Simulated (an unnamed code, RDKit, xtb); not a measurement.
**C4H8BClO2: ranking a sample of isomers**

A sample of isomers of C4H8BClO2 is drawn. Aim: find which of them has the lowest free energy at 298.15 K, then its properties. The sample is small against all isomers, and the most stable one of this formula need not be in it.

Plan: many cheap relaxations first (GFN2-xTB), then density-functional screening, relaxation at B3LYP-D3(BJ)/def2-SVP, vibrations (at GFN2-xTB) and a final energy. The numbers are computed, not measured.

1 further run of the same task is left out (set aside as unsound or not needed).

**1. Drawing up candidates**

Isomers were taken from a list of plausible structures; this is a sample, not all of them. That gives 9 candidates.

```tsv
label	SMILES	spin
c018	ClCC[C@@H]1COBO1	singlet
c107	CC[C@@H]1COB(Cl)O1	singlet
c208	B[C@H]1OC[C@@H](Cl)CO1	singlet
c228	C[C@@H]1CCOB(Cl)O1	singlet
c454	C/C(=C\Cl)CB(O)O	singlet
c464	ClCC1OCBCO1	singlet
c676	C=C[C@H](C)OB(O)Cl	singlet
c937	COC[C@@H]1O[C@@H]1BCl	singlet
c977	C=C[C@H](OC)B(O)Cl	singlet
```

Candidates are built by distance geometry, with a force field where one applies, in up to four conformers (letters a to d).

**2. First filter: tight binding**

All 33 starts are relaxed the same way. One of them, c018c (taken from a list of plausible isomers, embedded by distance geometry and UFF), in full:

Contents of start.xyz:

```xyz
16
c018c
C      1.857359     1.948692     0.189691
C      1.727187     0.454867     0.613734
C      0.809904    -0.306328    -0.355898
C      0.572271    -1.792227     0.124179
B      1.707309    -1.783719    -1.727919
Cl     0.342912     2.853443     0.401161
O      0.835244    -2.645312    -0.937403
O      1.338825    -0.370609    -1.642611
H      2.664510     2.426095     0.810679
H      2.192575     1.983681    -0.898731
H      1.291343     0.418926     1.660571
H      2.694810     0.023507     0.642010
H     -0.189755     0.141237    -0.389159
H      1.242284    -2.016492     0.975657
H     -0.475754    -1.901152     0.463058
H      2.816644    -2.021453    -1.752611
```

On the command line:

```
$ xtb start.xyz --gfn 2 --opt
```

The program printed, cut to the lines that bear on the results:

```text
* xtb version 6.7.1
[...]
          :  # basis functions                  46          :
[...]
          :  # electrons                        46          :
[...]
          :  Hamiltonian                  GFN2-xTB          :
[...]
          :  net charge                          0          :
          :  unpaired electrons                  0          :
[...]
   *** convergence criteria satisfied after 15 iterations ***
[...]
   *** GEOMETRY OPTIMIZATION CONVERGED AFTER 18 ITERATIONS ***
[...]
   *** convergence criteria satisfied after 3 iterations ***
[...]
         ::                     SUMMARY                     ::
         :::::::::::::::::::::::::::::::::::::::::::::::::::::
         :: total energy             -26.656722108230 Eh    ::
         :: gradient norm              0.000570782940 Eh/a0 ::
         :: HOMO-LUMO gap              6.589774621483 eV    ::
         ::.................................................::
         :: SCC energy               -26.868910533142 Eh    ::
         :: -> isotropic ES            0.067819794454 Eh    ::
         :: -> anisotropic ES          0.003051305717 Eh    ::
         :: -> anisotropic XC          0.003709817515 Eh    ::
         :: -> dispersion             -0.010992895276 Eh    ::
         :: repulsion energy           0.212188424912 Eh    ::
         :: add. restraining           0.000000000000 Eh    ::
         :: total charge               0.000000000000 e     ::
         :::::::::::::::::::::::::::::::::::::::::::::::::::::
[...]
        23        2.0000           -0.4134397             -11.2503 (HOMO)
        24                         -0.1712700              -4.6605 (LUMO)
[...]
     #   Z          covCN         q      C6AA      α(0)
     1   6 C        3.715     0.029    20.205     6.422
     2   6 C        3.830    -0.071    21.826     6.647
     3   6 C        3.824     0.098    18.943     6.193
     4   6 C        3.783     0.061    19.570     6.302
     5   5 B        2.728     0.424    15.487     6.593
     6  17 Cl       0.918    -0.207   105.662    15.726
     7   8 O        1.639    -0.338    19.688     5.989
     8   8 O        1.639    -0.345    19.826     6.010
     9   1 H        0.925     0.067     2.123     2.279
    10   1 H        0.925     0.080     1.981     2.201
    11   1 H        0.924     0.059     2.210     2.325
    12   1 H        0.924     0.059     2.213     2.326
    13   1 H        0.924     0.053     2.281     2.362
    14   1 H        0.924     0.047     2.355     2.400
[...]
     #   Z sym  total        # sym  WBO       # sym  WBO       # sym  WBO
 ---------------------------------------------------------------------------
     1   6 C    3.940 --     2 C    1.018     9 H    0.978    10 H    0.976
                             6 Cl   0.949
     2   6 C    3.995 --     1 C    1.018     3 C    0.991    11 H    0.973
                            12 H    0.967
     3   6 C    3.951 --     2 C    0.991     4 C    0.973     8 O    0.971
                            13 H    0.961
     4   6 C    3.953 --     7 O    0.984     3 C    0.973    15 H    0.972
                            14 H    0.970
     5   5 B    3.349 --     7 O    1.175     8 O    1.170    16 H    0.956
     6  17 Cl   0.995 --     1 C    0.949
     7   8 O    2.268 --     5 B    1.175     4 C    0.984
     8   8 O    2.265 --     5 B    1.170     3 C    0.971
     9   1 H    0.995 --     1 C    0.978
[...]
molecular dipole:
                 x           y           z       tot (Debye)
 q only:        0.417      -0.218       0.543
   full:        0.336      -0.145       0.696       1.999
molecular quadrupole (traceless):
[...]
          | TOTAL ENERGY              -26.656722108230 Eh   |
          | GRADIENT NORM               0.000570782940 Eh/α |
          | HOMO-LUMO GAP               6.589774621483 eV   |
           -------------------------------------------------
[...]
```

**3. Distinct minima at GFN2-xTB**

33 of the 33 relaxations converged; 4 ended on a minimum already found. 29 distinct structures remain, the lowest 22 here:

```tsv
label	start	SMILES after	spin	energy (kcal/mol)	note
c228c	drawn	C[C@@H]1CCOB(Cl)O1	singlet	0.0	
c228b	drawn	C[C@@H]1CCOB(Cl)O1	singlet	0.3	
c107c	drawn	CC[C@@H]1COB(Cl)O1	singlet	4.3	
c107a	drawn	CC[C@@H]1COB(Cl)O1	singlet	4.5	
c107d	drawn	CC[C@@H]1COB(Cl)O1	singlet	5.0	
c018c	drawn	ClCC[C@@H]1COBO1	singlet	22.8	
c018a	drawn	ClCC[C@@H]1COBO1	singlet	23.1	
c018b	drawn	ClCC[C@@H]1COBO1	singlet	24.2	
c018d	drawn	ClCC[C@@H]1COBO1	singlet	25.2	
c676c	drawn	C=C[C@H](C)OB(O)Cl	singlet	25.9	
c676d	drawn	C=C[C@H](C)OB(O)Cl	singlet	28.6	
c676a	drawn	C=C[C@H](C)OB(O)Cl	singlet	29.2	
c676b	drawn	C=C[C@H](C)OB(O)Cl	singlet	29.7	
c454a	drawn	C/C(=C\Cl)CB(O)O	singlet	42.0	
c454c	drawn	C/C(=C\Cl)CB(O)O	singlet	43.0	
c977a	drawn	C=C[C@H](OC)B(O)Cl	singlet	64.3	
c977c	drawn	C=C[C@H](OC)B(O)Cl	singlet	64.6	
c977d	drawn	C=C[C@H](OC)B(O)Cl	singlet	66.3	
c977b	drawn	C=C[C@H](OC)B(O)Cl	singlet	67.2	
c937a	drawn	C[O+]1C[C@@H]2O[C@@H]2[B@H-]1Cl	singlet	79.8	bonds changed
c208a	drawn	Cl[C@H]1CO[C@H]2[BH2-][O+]2C1	singlet	85.9	bonds changed
c937d	drawn	COC[C@@H]1O[C@@H]1BCl	singlet	88.5
```

**4. Screening with a density functional**

A choice of the minima (the low ones first, few conformers of a pattern, up to a cap) and the lowest that fell apart get a single point at r2SCAN-D4/def2-SVP on the tight-binding geometry, and one at HF/STO-3G for comparison. The lowest singlets are also tried as triplets at the same geometry (label ending in t). Within 30 kcal/mol but not screened, among others: c107d, c018b, c018d, c676a, c676b. The first, c228c:

Contents of input.yaml:

```yaml
crystal:
  periodic: [false, false, false]
  atoms:
    - {symbol: C, position_ang: [-1.254572, -0.493987, -1.921737]}
    - {symbol: C, position_ang: [-0.233079, -1.015899, -0.918657]}
    - {symbol: C, position_ang: [-0.635032, -0.711050, 0.527989]}
    - {symbol: C, position_ang: [0.505049, -1.091987, 1.469833]}
    - {symbol: B, position_ang: [1.916215, -0.184821, -0.230497]}
    - {symbol: Cl, position_ang: [3.411936, 0.563655, -0.662389]}
    - {symbol: O, position_ang: [1.728567, -0.492668, 1.072061]}
    - {symbol: O, position_ang: [1.028027, -0.418480, -1.216301]}
    - {symbol: H, position_ang: [-0.921671, -0.716170, -2.931284]}
    - {symbol: H, position_ang: [-1.356901, 0.583439, -1.821949]}
    - {symbol: H, position_ang: [-2.218389, -0.964530, -1.748785]}
    - {symbol: H, position_ang: [-0.112575, -2.101933, -1.044645]}
    - {symbol: H, position_ang: [-1.537871, -1.259727, 0.792031]}
    - {symbol: H, position_ang: [-0.827628, 0.360355, 0.618113]}
    - {symbol: H, position_ang: [0.646794, -2.179432, 1.483109]}
    - {symbol: H, position_ang: [0.307173, -0.748500, 2.489156]}
basis:
  gaussian: {orbitals: def2-SVP}
hamiltonian: {xc: r2scan, dispersion: d4}
scf: {lower_state_search: off}
```

On the command line:

```
$ dft run input.yaml --threads 4 --pin off --max-ram 7830MiB --events-out events.jsonl --progress --plain --runs-dir runs
```

The program printed, cut to the lines that bear on the results:

```text
Warning: RAYON_NUM_THREADS=4 ignored (pool sized by the plan → 4); use --threads N
Functional definition: r2SCAN
  name "r2SCAN"
[...]
1731 factors; their error is unknown
[...]
mean field -21559.08622746 eV, -792.2818055858 hartree, gradient 8.4e-6 eV, S^2 0.000000; 0 other end points of the search recorded, 0 dependent functions left out
reference -21559.08623859 eV, -792.2818059946 hartree; 35, 35 occupied and 121, 121 virtual orbitals, 1731 factors
Total energy: -21559.19555093 eV, -792.2858231491 hartree
Checks for a lower state left out: stability, starts, cluster_reference, orbital_swaps, neighbouring_geometries, increment
```

Run time: 2.3 s. Hardware: 4 threads of Intel Xeon Platinum 8375C at 2.90GHz (Ice Lake), shared host; peak memory 0.24 GiB.

Relative energies in kcal/mol, each column from its lowest structure that stays in one piece:

```tsv
label	SMILES	spin	GFN2-xTB	HF/STO-3G	r2SCAN-D4/def2-SVP
c228c	C[C@@H]1CCOB(Cl)O1	singlet	0.0	0.0	0.0
c228b	C[C@@H]1CCOB(Cl)O1	singlet	0.3	0.8	0.8
c107a	CC[C@@H]1COB(Cl)O1	singlet	4.5	2.2	5.7
c107c	CC[C@@H]1COB(Cl)O1	singlet	4.3	2.6	6.2
c676c	C=C[C@H](C)OB(O)Cl	singlet	25.9	51.3	15.7
c676d	C=C[C@H](C)OB(O)Cl	singlet	28.6	56.1	18.0
c018c	ClCC[C@@H]1COBO1	singlet	22.8	35.0	40.6
c018a	ClCC[C@@H]1COBO1	singlet	23.1	35.0	41.6
c228ct	C[C@@H]1CCOB(Cl)O1	triplet	–	–	168.6
c107at	CC[C@@H]1COB(Cl)O1	triplet	–	–	170.9
```

Measured from c228c, GFN2-xTB misplaces c018a by 19 kcal/mol against r2SCAN-D4/def2-SVP, so minima dropped on its energies alone could hide the lowest isomer.

**5. Third filter: density-functional geometries**

3 candidates are relaxed at B3LYP-D3(BJ)/def2-SVP (chosen among the lowest in one piece, one conformer a pattern). The first, c228c:

Contents of input.yaml:

```yaml
crystal:
  periodic: [false, false, false]
  atoms:
    - symbol: C
      position_ang: [-1.254572, -0.493987, -1.921737]
    - symbol: C
      position_ang: [-0.233079, -1.015899, -0.918657]
    - symbol: C
      position_ang: [-0.635032, -0.711050, 0.527989]
    - symbol: C
      position_ang: [0.505049, -1.091987, 1.469833]
    - symbol: B
      position_ang: [1.916215, -0.184821, -0.230497]
    - symbol: Cl
      position_ang: [3.411936, 0.563655, -0.662389]
    - symbol: O
      position_ang: [1.728567, -0.492668, 1.072061]
    - symbol: O
      position_ang: [1.028027, -0.418480, -1.216301]
    - symbol: H
      position_ang: [-0.921671, -0.716170, -2.931284]
    - symbol: H
      position_ang: [-1.356901, 0.583439, -1.821949]
    - symbol: H
      position_ang: [-2.218389, -0.964530, -1.748785]
    - symbol: H
      position_ang: [-0.112575, -2.101933, -1.044645]
    - symbol: H
      position_ang: [-1.537871, -1.259727, 0.792031]
    - symbol: H
      position_ang: [-0.827628, 0.360355, 0.618113]
    - symbol: H
      position_ang: [0.646794, -2.179432, 1.483109]
    - symbol: H
      position_ang: [0.307173, -0.748500, 2.489156]
basis:
  gaussian:
    orbitals: def2-SVP
scf:
  lower_state_search: "off"
hamiltonian:
  xc: {name: B3LYP}
  dispersion: d3bj
relax:
  f_tol: 0.006
```

On the command line:

```
$ dft run input.yaml --threads 4 --pin off --max-ram 7830MiB --events-out events.jsonl --progress --plain --runs-dir runs
```

The program printed, cut to the lines that bear on the results:

```text
Warning: RAYON_NUM_THREADS=4 ignored (pool sized by the plan → 4); use --threads N
[...]
Functional definition: B3LYP
  name "B3LYP"
[...]
1729 factors; integrals over basis functions are off by at most 3.8e-4 eV
[...]
mean field -21565.41514527 eV, -792.5143890254 hartree, gradient 4.2e-6 eV, S^2 0.000000; 0 other end points of the search recorded, 0 dependent functions left out
[...]
reference -21565.41541341 eV, -792.5143988793 hartree; 35, 35 occupied and 121, 121 virtual orbitals, 1729 factors
relax step   1: F+E_penalty+E_count = -21566.09294053 eV  Δ(F+E_penalty+E_count) = +0.000e0 eV  max|allowed force component| = 1.107e0 eV/Å  Δτ_max = 0.0000 Å  (16 SCF iters, accepted)
[...]
relax step   6: F+E_penalty+E_count = -21566.15524308 eV  Δ(F+E_penalty+E_count) = -6.202e-5 eV  max|allowed force component| = 8.761e-3 eV/Å  Δτ_max = 0.0042 Å  (13 SCF iters, accepted)
[...]
Atom 7 at     1.024819    -0.408822    -1.213742 Å, force    -0.000891     0.000812    -0.001749 eV/Å
Atom 8 at    -0.907589    -0.712225    -2.949076 Å, force     0.000288     0.000329     0.000123 eV/Å
Atom 9 at    -1.382275     0.590428    -1.827846 Å, force     0.000267    -0.000148     0.000074 eV/Å
Atom 10 at    -2.231761    -0.983579    -1.778632 Å, force     0.000015    -0.000102    -0.000060 eV/Å
Atom 11 at    -0.127273    -2.099411    -1.035213 Å, force    -0.000048    -0.000093     0.000171 eV/Å
Atom 12 at    -1.542015    -1.263833     0.804715 Å, force     0.000291     0.000285    -0.000310 eV/Å
Atom 13 at    -0.852217     0.365556     0.637025 Å, force     0.000063    -0.000204     0.000081 eV/Å
Atom 14 at     0.641559    -2.187471     1.495721 Å, force     0.000028     0.000299     0.000516 eV/Å
Atom 15 at     0.301222    -0.762513     2.503662 Å, force    -0.000057    -0.000031     0.000336 eV/Å
Dipole moment:    -0.806218    -0.344216     0.184575 e Å
Checks for a lower state left out: stability, starts, cluster_reference, orbital_swaps, neighbouring_geometries, increment
```

Wall time 26 s (4 threads of Intel Xeon Platinum 8375C at 2.90GHz (Ice Lake), shared host); peak memory 0.46 GiB.

Energy change by step (eV): 0.0000, -0.0513, -0.0606, -0.0609, -0.0622, -0.0623, -0.0623.

After the run. Bond lengths: C1–C2 1.518 Å, C2–C3 1.527 Å, C3–C4 1.522 Å, B5–Cl6 1.775 Å, C4–O7 1.424 Å, B5–O7 1.355 Å, C2–O8 1.435 Å, B5–O8 1.355 Å, C1–H9 1.100 Å, C1–H10 1.101 Å, C1–H11 1.101 Å, C2–H12 1.106 Å, C3–H13 1.102 Å, C3–H14 1.104 Å, C4–H15 1.105 Å, C4–H16 1.101 Å. Some angles: C1–C2–C3 113.7°, C1–C2–O8 108.0°, C3–C2–O8 109.9°, C2–C3–C4 110.5°, C3–C4–O7 111.3°, Cl6–B5–O7 117.9°, Cl6–B5–O8 118.0°, O7–B5–O8 124.2°, C4–O7–B5 119.5°, C2–O8–B5 120.7°.

**6. The relaxed candidates**

```tsv
label	spin	r2SCAN-D4/def2-SVP (kcal/mol)	B3LYP-D3(BJ)/def2-SVP, relaxed (kcal/mol)	time
c228c	singlet	0.0	0.0	26 s
c107a	singlet	5.7	5.3	62 s
c676c	singlet	15.7	13.0	34 s
```

c228c: Bond lengths: C1–C2 1.518 Å, C2–C3 1.527 Å, C3–C4 1.522 Å, B5–Cl6 1.775 Å, C4–O7 1.424 Å, B5–O7 1.355 Å, C2–O8 1.435 Å, B5–O8 1.355 Å, C1–H9 1.100 Å, C1–H10 1.101 Å, C1–H11 1.101 Å, C2–H12 1.106 Å, C3–H13 1.102 Å, C3–H14 1.104 Å, C4–H15 1.105 Å, C4–H16 1.101 Å. Some angles: C1–C2–C3 113.7°, C1–C2–O8 108.0°, C3–C2–O8 109.9°, C2–C3–C4 110.5°, C3–C4–O7 111.3°, Cl6–B5–O7 117.9°, Cl6–B5–O8 118.0°, O7–B5–O8 124.2°, C4–O7–B5 119.5°, C2–O8–B5 120.7°.

c107a: Bond lengths: C1–C2 1.526 Å, C2–C3 1.520 Å, C3–C4 1.553 Å, B5–Cl6 1.757 Å, C4–O7 1.429 Å, B5–O7 1.361 Å, C3–O8 1.441 Å, B5–O8 1.360 Å, C1–H9 1.102 Å, C1–H10 1.101 Å, C1–H11 1.100 Å, C2–H12 1.105 Å, C2–H13 1.104 Å, C3–H14 1.105 Å, C4–H15 1.103 Å, C4–H16 1.100 Å. Some angles: C1–C2–C3 113.3°, C2–C3–C4 114.4°, C2–C3–O8 110.7°, C4–C3–O8 104.0°, C3–C4–O7 105.5°, Cl6–B5–O7 122.6°, Cl6–B5–O8 122.8°, O7–B5–O8 114.6°, C4–O7–B5 107.4°, C3–O8–B5 107.9°.

c676c: Bond lengths: C1–C2 1.334 Å, C2–C3 1.504 Å, C3–C4 1.522 Å, B5–Cl6 1.785 Å, C3–O7 1.439 Å, B5–O7 1.352 Å, B5–O8 1.353 Å, C1–H9 1.093 Å, C1–H10 1.094 Å, C2–H11 1.097 Å, C3–H12 1.102 Å, C4–H13 1.100 Å, C4–H14 1.100 Å, C4–H15 1.101 Å, O8–H16 0.967 Å. Some angles: C1–C2–C3 124.2°, C2–C3–C4 112.7°, C2–C3–O7 109.0°, C4–C3–O7 107.3°, Cl6–B5–O7 122.3°, Cl6–B5–O8 117.2°, O7–B5–O8 120.5°, C3–O7–B5 125.3°, C1–C2–H11 120.5°, C3–C2–H11 115.3°.

**7. Vibrations and thermal terms**

The lowest few in one piece go on as finalists. In this search the thermal terms come from GFN2-xTB at its own nearest minimum. The first, c228c:

Contents of start.xyz:

```xyz
16
c228c
C     -1.254602    -0.498806    -1.927629
C     -0.245377    -1.006041    -0.913838
C     -0.628335    -0.710771     0.534750
C      0.508066    -1.090943     1.473751
B      1.932268    -0.183101    -0.233692
Cl     3.474160     0.570713    -0.685244
O      1.735392    -0.490917     1.071336
O      1.024819    -0.408822    -1.213742
H     -0.907589    -0.712225    -2.949076
H     -1.382275     0.590428    -1.827846
H     -2.231761    -0.983579    -1.778632
H     -0.127273    -2.099411    -1.035213
H     -1.542015    -1.263833     0.804715
H     -0.852217     0.365556     0.637025
H      0.641559    -2.187471     1.495721
H      0.301222    -0.762513     2.503662
```

On the command line:

```
$ xtb start.xyz --gfn 2 --ohess tight
```

The program printed, cut to the lines that bear on the results:

```text
* xtb version 6.7.1
[...]
          :  # basis functions                  46          :
[...]
          :  # electrons                        46          :
[...]
          :  Hamiltonian                  GFN2-xTB          :
[...]
          :  net charge                          0          :
          :  unpaired electrons                  0          :
[...]
   *** convergence criteria satisfied after 13 iterations ***
[...]
   *** GEOMETRY OPTIMIZATION CONVERGED AFTER 7 ITERATIONS ***
[...]
   *** convergence criteria satisfied after 3 iterations ***
[...]
         ::                     SUMMARY                     ::
         :::::::::::::::::::::::::::::::::::::::::::::::::::::
         :: total energy             -26.693044560476 Eh    ::
         :: gradient norm              0.000239541127 Eh/a0 ::
         :: HOMO-LUMO gap              6.536945740910 eV    ::
         ::.................................................::
         :: SCC energy               -26.915921750739 Eh    ::
         :: -> isotropic ES            0.082559059669 Eh    ::
         :: -> anisotropic ES         -0.002632064216 Eh    ::
         :: -> anisotropic XC         -0.000387474257 Eh    ::
         :: -> dispersion             -0.011070974198 Eh    ::
         :: repulsion energy           0.222877190263 Eh    ::
         :: add. restraining           0.000000000000 Eh    ::
         :: total charge              -0.000000000000 e     ::
         :::::::::::::::::::::::::::::::::::::::::::::::::::::
[...]
        23        2.0000           -0.4139768             -11.2649 (HOMO)
        24                         -0.1737474              -4.7279 (LUMO)
[...]
molecular dipole:
                 x           y           z       tot (Debye)
 q only:       -1.792      -0.657       0.302
   full:       -2.104      -0.887       0.462       5.922
molecular quadrupole (traceless):
[...]
          | TOTAL ENERGY              -26.693044560526 Eh   |
          | TOTAL ENTHALPY            -26.559773452318 Eh   |
          | TOTAL FREE ENERGY         -26.601981282996 Eh   |
          | GRADIENT NORM               0.000240166640 Eh/α |
[...]
```

**8. Thermal terms of the finalists**

As xtb prints them, at 298.15 K, with its own treatment of low modes:

```tsv
label	SMILES	spin	lowest mode (cm⁻¹)	zero-point (kcal/mol)	G − E (kcal/mol)
c228c	C[C@@H]1CCOB(Cl)O1	singlet	99	77.9	57.1
c107a	CC[C@@H]1COB(Cl)O1	singlet	61	77.9	56.7
c676c	C=C[C@H](C)OB(O)Cl	singlet	22	75.4	53.2
```

**9. The final energy**

Each finalist gets a single point at CCSD(T)/def2-SVP + MP2/def2-TZVPP - MP2/def2-SVP.

c228c, CCSD(T)/def2-SVP:

Contents of input.yaml:

```yaml
basis:
  gaussian:
    orbitals: def2-SVP
crystal:
  periodic: [false, false, false]
  atoms:
    - {symbol: C, position_ang: [-1.254602, -0.498806, -1.927629]}
    - {symbol: C, position_ang: [-0.245377, -1.006041, -0.913838]}
    - {symbol: C, position_ang: [-0.628335, -0.710771, 0.534750]}
    - {symbol: C, position_ang: [0.508066, -1.090943, 1.473751]}
    - {symbol: B, position_ang: [1.932268, -0.183101, -0.233692]}
    - {symbol: Cl, position_ang: [3.474160, 0.570713, -0.685244]}
    - {symbol: O, position_ang: [1.735392, -0.490917, 1.071336]}
    - {symbol: O, position_ang: [1.024819, -0.408822, -1.213742]}
    - {symbol: H, position_ang: [-0.907589, -0.712225, -2.949076]}
    - {symbol: H, position_ang: [-1.382275, 0.590428, -1.827846]}
    - {symbol: H, position_ang: [-2.231761, -0.983579, -1.778632]}
    - {symbol: H, position_ang: [-0.127273, -2.099411, -1.035213]}
    - {symbol: H, position_ang: [-1.542015, -1.263833, 0.804715]}
    - {symbol: H, position_ang: [-0.852217, 0.365556, 0.637025]}
    - {symbol: H, position_ang: [0.641559, -2.187471, 1.495721]}
    - {symbol: H, position_ang: [0.301222, -0.762513, 2.503662]}
correlation:
  method: ccsd_t
  frozen_orbitals: {H: 0, B: 1, Cl: 5, C: 1, O: 1}
```

On the command line:

```
$ dft run input.yaml --threads 4 --pin off --max-ram 7830MiB --events-out events.jsonl --progress --plain --runs-dir runs
```

The program printed, cut to the lines that bear on the results:

```text
Warning: RAYON_NUM_THREADS=4 ignored (pool sized by the plan → 4); use --threads N
Functional definition: HF
  name "HF"
[...]
1560 factors; integrals over basis functions are off by at most 1.2e-3 eV
[...]
mean field -21491.67171364 eV, -789.8043678978 hartree, gradient 1.8e-6 eV, S^2 0.000000; 0 other end points of the search recorded, 0 dependent functions left out
12 core orbitals not correlated: weight in the atoms' cores, before any rotation towards them, 1.000 or more for the frozen orbitals, at most 0.000 for the correlated occupied ones
reference -21491.67171364 eV, -789.8043678978 hartree; 23, 23 occupied and 121, 121 virtual orbitals, 1560 factors
second order -30.73408301 eV of doubles, -0.00000000 eV of singles
cycle   1  -31.67224469 eV  change   -9.4e-1 eV  update   1.2e-1
[...]
cycle   9  -32.58546416 eV  change   -1.7e-5 eV  update   1.6e-5
perturbative correction -0.95642735 eV, -0.0351480568 hartree
Total energy: -21525.21360514 eV, -791.0370096751 hartree
```

Wall time 40 s (4 threads of Intel Xeon Platinum 8375C at 2.90GHz (Ice Lake), shared host); peak memory 1.6 GiB.

[end of part 1 of 2]
